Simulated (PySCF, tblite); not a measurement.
# C9H6BrP: geometry, infrared bands and NMR shifts

Aim: predict the infrared bands and NMR shifts of C9H6BrP (`Brc1cpc2ccccc2c1`).

Programs: tblite 0.8.0 and PySCF 2.14.0, with density-fitted response routines of our own. Each step states its level of theory. These are calculated values for one molecule in the gas phase, unless marked as measured. Atoms count from 0, in the outputs and in this text.

## Step 1: Starting geometry

17 atoms, charge 0, multiplicity 1; geometry from: force field or distance geometry start.

Bonds of the start (Å): Br0–C1 1.92, C1–C2 1.38, C2–P3 1.85, P3–C4 1.87, C4–C5 1.41, C5–C6 1.39, C6–C7 1.39, C7–C8 1.40, C8–C9 1.40, C9–C10 1.41, C10–C1 1.41, C9–C4 1.41, C2–H11 1.08, C5–H12 1.09, C6–H13 1.08, C7–H14 1.09, C8–H15 1.09, C10–H16 1.09.

## Step 2: Relaxing the molecule with GFN2-xTB

Job settings and geometry (Å):

```
{"job": {"kind": "relax", "xc": "GFN2-xTB", "basis": "xTB"}, "charge": 0, "multiplicity": 1}
Br     4.245700    -1.056700     0.336000
C      2.559100    -0.181700     0.034100
C      2.604200     1.120400    -0.415300
P      1.087200     2.118500    -0.763500
C     -0.216400     0.867300    -0.299300
C     -1.551900     1.290900    -0.448000
C     -2.595700     0.432800    -0.136900
C     -2.314600    -0.850700     0.322300
C     -0.990900    -1.283000     0.458600
C      0.079000    -0.436700     0.155600
C      1.393800    -0.925800     0.311500
H      3.538100     1.619700    -0.600300
H     -1.785900     2.295600    -0.787200
H     -3.621100     0.761800    -0.245200
H     -3.139000    -1.523600     0.565200
H     -0.821900    -2.292600     0.826000
H      1.523200    -1.944100     0.676500
```

The run is started by

```
OMP_NUM_THREADS=1 python probes_run.py task.json out
```

This one command runs all jobs of the session in turn.

Standard output:

```text
step      E/eV     max force
  0    -786.13002    3.227
  1    -786.41383    1.498
  2    -786.47269    0.797
  3    -786.49251    0.479
  4    -786.51141    0.406
  5    -786.51813    0.318
  6    -786.52565    0.240
  7    -786.52950    0.251
  8    -786.53450    0.183
  9    -786.53662    0.098
 10    -786.53734    0.057
 11    -786.53763    0.053
 12    -786.53798    0.058
 13    -786.53834    0.051
 14    -786.53865    0.039
 15    -786.53886    0.043
 16    -786.53903    0.039
 17    -786.53919    0.029
 18    -786.53931    0.025
 19    -786.53939    0.019
 20    -786.53943    0.017
 21    -786.53945    0.012
 22    -786.53947    0.011
 23    -786.53948    0.006
```

Step by step:

```csv
step,energy from step 0 (eV),largest force (eV/Å)
0,0.0000,3.2273
1,-0.2838,1.4983
2,-0.3427,0.7968
3,-0.3625,0.4795
4,-0.3814,0.4060
5,-0.3881,0.3181
6,-0.3956,0.2404
7,-0.3995,0.2509
8,-0.4045,0.1833
9,-0.4066,0.0983
10,-0.4073,0.0565
11,-0.4076,0.0528
12,-0.4080,0.0576
13,-0.4083,0.0513
14,-0.4086,0.0393
15,-0.4088,0.0433
16,-0.4090,0.0390
17,-0.4092,0.0287
18,-0.4093,0.0253
19,-0.4094,0.0191
20,-0.4094,0.0173
21,-0.4094,0.0124
22,-0.4095,0.0108
23,-0.4095,0.0065
```

Distances of close pairs at the start and the end, largest changes first:

```csv
bond,before (Å),after (Å),change (Å)
C2–P3,1.849,1.714,-0.135
P3–C4,1.866,1.773,-0.093
C1–C10,1.410,1.367,-0.043
C7–C8,1.399,1.367,-0.032
C5–C6,1.387,1.369,-0.018
C8–C9,1.397,1.412,+0.015
C1–C2,1.378,1.391,+0.013
C7–H14,1.092,1.080,-0.011
```

The final coordinates are the input of the step that follows.

## Step 3: Vibrational analysis with GFN2-xTB

Job settings and geometry (Å):

```
{"job": {"kind": "ir", "xc": "GFN2-xTB", "basis": "xTB"}, "charge": 0, "multiplicity": 1}
Br     4.231058    -1.001317     0.315571
C      2.508934    -0.183913     0.043093
C      2.495434     1.127781    -0.420156
P      1.078258     2.041428    -0.730168
C     -0.178409     0.865767    -0.303927
C     -1.516919     1.284382    -0.441592
C     -2.556981     0.448305    -0.138115
C     -2.297666    -0.850471     0.319873
C     -1.009547    -1.285108     0.464055
C      0.085847    -0.447566     0.158373
C      1.400451    -0.935544     0.318993
H      3.442752     1.617993    -0.601983
H     -1.705102     2.288876    -0.795446
H     -3.577783     0.782088    -0.249182
H     -3.121878    -1.506519     0.558153
H     -0.806378    -2.285872     0.817377
H      1.520931    -1.948279     0.675173
```

Standard output:

```text
mode    cm-1     km/mol
  1      73.2      0.27
  2     140.0      0.19
  3     162.3      0.57
  4     199.2      1.38
  5     235.9      0.65
  6     273.8      0.29
  7     341.7      1.20
  8     412.7      0.17
  9     416.6      1.22
 10     446.8      2.09
 11     461.0      1.85
 12     550.0      0.14
 13     556.6      1.12
 14     685.2      0.05
 15     694.7      1.18
 16     756.3      6.88
 17     771.0     15.77
 18     799.8     22.55
 19     849.6      8.26
 20     854.6     10.14
 21     876.6      0.38
 22     917.5      0.28
 23     920.2      0.14
 24     929.7      0.00
 25    1066.3      3.09
 26    1084.2      0.10
 27    1115.0     15.19
 28    1157.9      2.39
 29    1180.6      0.13
 30    1215.1      2.07
 31    1244.3      0.17
 32    1278.6     13.94
 33    1370.5     21.04
 34    1375.1      9.40
 35    1399.1      1.93
 36    1469.4     58.30
 37    1483.0     36.50
 38    1549.9     14.18
 39    1600.4      0.58
 40    3059.2      2.52
 41    3063.8      9.25
 42    3073.8      5.35
 43    3084.2     21.63
 44    3086.3     36.29
 45    3094.3     56.71
```

Which atoms move in the most intense modes:

```csv
cm⁻¹,km/mol,atoms
771,15.8,"C1 50 %, C10 11 %"
800,22.6,"H11 64 %, C2 13 %"
1370,21.0,"C9 22 %, C4 18 %, H16 12 %, C7 12 %"
1469,58.3,"C9 32 %, C10 16 %, C2 12 %"
1483,36.5,"C10 22 %, C1 19 %, C6 14 %, C7 13 %"
3084,21.6,"H14 32 %, H13 30 %, H16 16 %, H15 12 %"
3086,36.3,H16 75 %
3094,56.7,"H13 48 %, H14 36 %"
```

## Step 4: Shielding tensors: PBE0/pcSseg-1

Same as in step 3 but for these lines:

```diff
@@ -1,2 +1,2 @@
-{"job": {"kind": "ir", "xc": "GFN2-xTB", "basis": "xTB"}, "charge": 0, "multiplicity": 1}
+{"job": {"kind": "nmr", "xc": "PBE0", "basis": "pcSseg-1"}, "charge": 0, "multiplicity": 1}
 Br     4.231058    -1.001317     0.315571
```

With the program's defaults for keys left out, this is: GIAO PBE0/pcSseg-1 NMR shielding, non-relativistic, gas phase.

Standard output:

```text
coarse grid: 75200 points
cycle   1  E = -3260.8592630378  dE =  8.936e-01  |g| = 7.667e-01  |ddm| = 4.792e+00
cycle   2  E = -3260.8463840524  dE =  1.288e-02  |g| = 5.552e-01  |ddm| = 1.048e+00
cycle   3  E = -3260.8901950873  dE = -4.381e-02  |g| = 2.236e-01  |ddm| = 7.788e-01
cycle   4  E = -3260.9033755333  dE = -1.318e-02  |g| = 7.306e-02  |ddm| = 3.557e-01
cycle   5  E = -3260.9046420065  dE = -1.266e-03  |g| = 2.127e-02  |ddm| = 9.588e-02
cycle   6  E = -3260.9047590176  dE = -1.170e-04  |g| = 5.211e-03  |ddm| = 2.549e-02
cycle   7  E = -3260.9047649170  dE = -5.899e-06  |g| = 2.175e-03  |ddm| = 9.213e-03
final grid: 158104 points
cycle   8  E = -3260.9047978541  dE =  4.636e-06  |g| = 4.486e-03  |ddm| = 8.998e-03
cycle   9  E = -3260.9047752198  dE =  2.263e-05  |g| = 9.682e-03  |ddm| = 1.755e-02
cycle  10  E = -3260.9048039425  dE = -2.872e-05  |g| = 5.495e-04  |ddm| = 1.207e-02
cycle  11  E = -3260.9048040181  dE = -7.557e-08  |g| = 7.807e-05  |ddm| = 5.883e-04
cycle  12  E = -3260.9048040199  dE = -1.825e-09  |g| = 1.914e-05  |ddm| = 1.272e-04
cycle  13  E = -3260.9048040200  dE = -8.367e-11  |g| = 4.929e-06  |ddm| = 2.315e-05
converged SCF energy = -3260.9048040200

GIAO shielding tensors (ppm)
atom      isotropic    diamagn.    paramagn.     s11        s22        s33       span
  0 Br    1876.002    3120.438   -1244.436   1225.584   1469.610   2932.812   1707.228
  1 C       42.025     252.284    -210.259    -50.705     60.494    116.285    166.990
  2 C       15.863     261.140    -245.276   -147.650     41.620    153.620    301.270
  3 P       71.917     967.503    -895.585   -203.196    -28.534    447.482    650.678
  4 C       28.104     262.104    -233.999    -89.724    -25.608    199.645    289.370
  5 C       46.561     250.443    -203.883    -62.948     36.808    165.822    228.771
  6 C       56.977     253.826    -196.850    -48.311     41.278    177.963    226.274
  7 C       51.743     254.196    -202.454    -59.228     36.379    178.077    237.304
  8 C       49.795     249.840    -200.045    -50.433     40.272    159.545    209.978
  9 C       46.557     255.676    -209.119    -25.081    -20.567    185.319    210.400
 10 C       46.769     250.043    -203.273    -38.271     41.475    137.104    175.376
 11 H       22.113      29.098      -6.985     17.800     18.644     29.896     12.096
 12 H       23.002      30.736      -7.734     18.028     22.810     28.169     10.140
 13 H       23.841      29.380      -5.538     19.447     25.167     26.910      7.464
 14 H       23.633      29.652      -6.019     19.362     24.490     27.047      7.684
 15 H       23.486      32.405      -8.919     18.306     23.453     28.699     10.393
 16 H       23.336      31.670      -8.334     16.179     22.393     31.434     15.255
```

Wall time 2.9 min (1 thread, shared host).

Shifts follow as δ = σ(reference) − σ, with reference shieldings (ppm) from runs at the same level and on the same kind of geometry: 1H TMS 31.72, 13C TMS 186.9, 31P H3PO4 318.4, 79Br HBr 2622. The references are single molecules in the gas phase.

```csv
atoms,environment,σ (ppm),δ (ppm),δ scaled to CDCl3
C2,aromatic CH,15.9,171.1,165.0
C4,ring-fusion aromatic carbon,28.1,158.8,153.1
C1,aromatic carbon bearing bromine,42.0,144.9,124.7
C9,ring-fusion aromatic carbon,46.6,140.4,135.1
C5,aromatic CH,46.6,140.4,135.1
C10,aromatic CH,46.8,140.2,134.9
C8,aromatic CH,49.8,137.1,131.9
C7,aromatic CH,51.7,135.2,130.0
C6,aromatic CH,57.0,129.9,124.9
H11,hydrogen on an aromatic CH,22.11,9.60,9.16
H12,hydrogen on an aromatic CH,23.00,8.71,8.32
H16,hydrogen on an aromatic CH,23.34,8.38,8.01
H15,hydrogen on an aromatic CH,23.49,8.23,7.87
H14,hydrogen on an aromatic CH,23.63,8.08,7.73
H13,hydrogen on an aromatic CH,23.84,7.88,7.53
Br0,bromine bonded to C,1876,746,–
P3,"phosphorus bonded to 2 C, in a 6-membered ring",71.9,246.5,–
```

The scaled column applies a straight-line fit of computed shieldings to shifts measured in CDCl3, with any fitted terms for Cl, Br or S neighbours (root-mean-square error 0.16 ppm for H, 1.9 ppm for C).

Charges from the same density, by scheme (e):

```csv
atoms,Mulliken,IAO,Hirshfeld,ESP fit
Br0,-0.10,-0.01,-0.03,-0.01
C1,-0.18,-0.04,0.00,-0.47
C2,-0.30,-0.39,-0.12,0.21
P3,0.56,0.39,0.11,-0.26
C4,-0.41,-0.21,-0.06,0.35
C5,-0.03,-0.14,-0.05,-0.30
C6,-0.05,-0.15,-0.04,-0.15
C7,-0.06,-0.14,-0.04,-0.06
C8,-0.02,-0.15,-0.04,-0.31
C9,-0.09,0.01,0.00,-0.04
C10,0.09,-0.15,-0.05,0.17
```

Mayer bond orders: Br0–C1 1.07, C1–C2 1.33, C2–P3 1.43, P3–C4 1.15, C4–C5 1.33, C5–C6 1.54, C6–C7 1.32, C7–C8 1.54, C8–C9 1.28, C9–C10 1.27, C10–C1 1.42, C9–C4 1.24.

Ring of atoms C1, C2, P3, C4, C9, C10: NICS(0) -7.7, NICS(1) -10.3, NICS(1)zz -24.3 ppm.

Ring of atoms C4, C5, C6, C7, C8, C9: NICS(0) -9.0, NICS(1) -12.0, NICS(1)zz -29.7 ppm.

## Step 5: Outcome

| quantity | value |
| --- | --- |
| strongest single infrared mode (GFN2-xTB) | 1469 cm⁻¹, 58 km/mol |
| zero-point energy (GFN2-xTB) | 73.4 kcal/mol |
| 13C shifts against TMS (PBE0/pcSseg-1) | 171.1, 158.8, 144.9, 140.4, 140.4, 140.2, 137.1, 135.2, 129.9 ppm |
| 1H shifts against TMS (PBE0/pcSseg-1) | 9.60, 8.71, 8.38, 8.23, 8.08, 7.88 ppm |
| 79Br shifts against HBr (PBE0/pcSseg-1) | 746 ppm |
| 31P shifts against H3PO4 (PBE0/pcSseg-1) | 246.5 ppm |

Relaxing lowered the energy by 0.409 eV in 23 steps; the bonded pair that moved most is C2–P3, from 1.849 to 1.714 Å. No mode is imaginary among the 45: a minimum at this level. The strongest single mode, at 1469 cm⁻¹, is spread over several atoms, C9, C10, C2 among them. Unscaled tight-binding wavenumbers are off by several per cent, some by more. Its intensities can rank the bands wrongly. C1 stands next to heavy halogen, whose spin-orbit shielding this run leaves out, so the computed shift lies too far downfield, most of all for carbon beside Br or I. At PBE0/pcSseg-1: The widest tensor belongs to Br0: span 1707 ppm, with a paramagnetic part of -1244 ppm. NICS(1)zz of -24 ppm above the planar ring from C1 marks a diatropic (aromatic) ring current. NICS(1)zz of -30 ppm above the planar ring from C4 marks a diatropic (aromatic) ring current. Spin-orbit coupling is left out, which matters for shieldings and couplings at and beside the heavy atoms.
